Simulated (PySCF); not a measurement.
# C4H6AlCl: the cost of one run

The runs use PySCF 2.14.0, with density-fitted response routines of our own; the level of theory stands in each step. All values are computed, except where a source is named. Atoms count from 0, in the outputs and in this text.

**1. Starting geometry**

12 atoms, charge 0, multiplicity 1; geometry from: GFN2-xTB. The atoms were then displaced at random by about 0.01 Å, so the start is not that level's minimum.

Bonds of the start (Å): C0–C1 1.48, C1–C2 1.23, C2–Al3 1.89, Al3–C4 2.02, Al3–Cl5 2.04, C0–H6 1.09, C0–H7 1.06, C0–H8 1.11, C4–H9 1.07, C4–H10 1.11, C4–H11 1.10.

**2. Optimising the geometry at PBE0-D3(BJ)/def2-SVP**

Job settings and geometry (Å):

```
{"job": {"xc": "PBE0", "basis": "def2-SVP", "d3": "d3bj", "grid": 1, "shake": 0.01, "kind": "geom"}, "charge": 0, "multiplicity": 1}
C      3.085010    -0.317080     0.185610
C      1.658720     0.059720     0.268320
C      0.468020     0.353100     0.337130
Al    -1.345460     0.867040     0.434000
C     -2.862810    -0.471660     0.458750
Cl    -1.782320     2.863450     0.486300
H      3.354680    -0.441260    -0.861410
H      3.267820    -1.208590     0.726100
H      3.679040     0.508360     0.621760
H     -2.953440    -0.994170    -0.474920
H     -3.842270    -0.010230     0.685150
H     -2.687290    -1.236950     1.230580
```

The run is started by

```sh
> OMP_NUM_THREADS=1 python probes_run.py task.json out
```

This one command runs all jobs of the session in turn.

**Question.** How long does this first job take on 1 thread of Arm Neoverse V2, shared host, and how much memory does it need?

About 26 s, with a peak of 0.51 GiB.
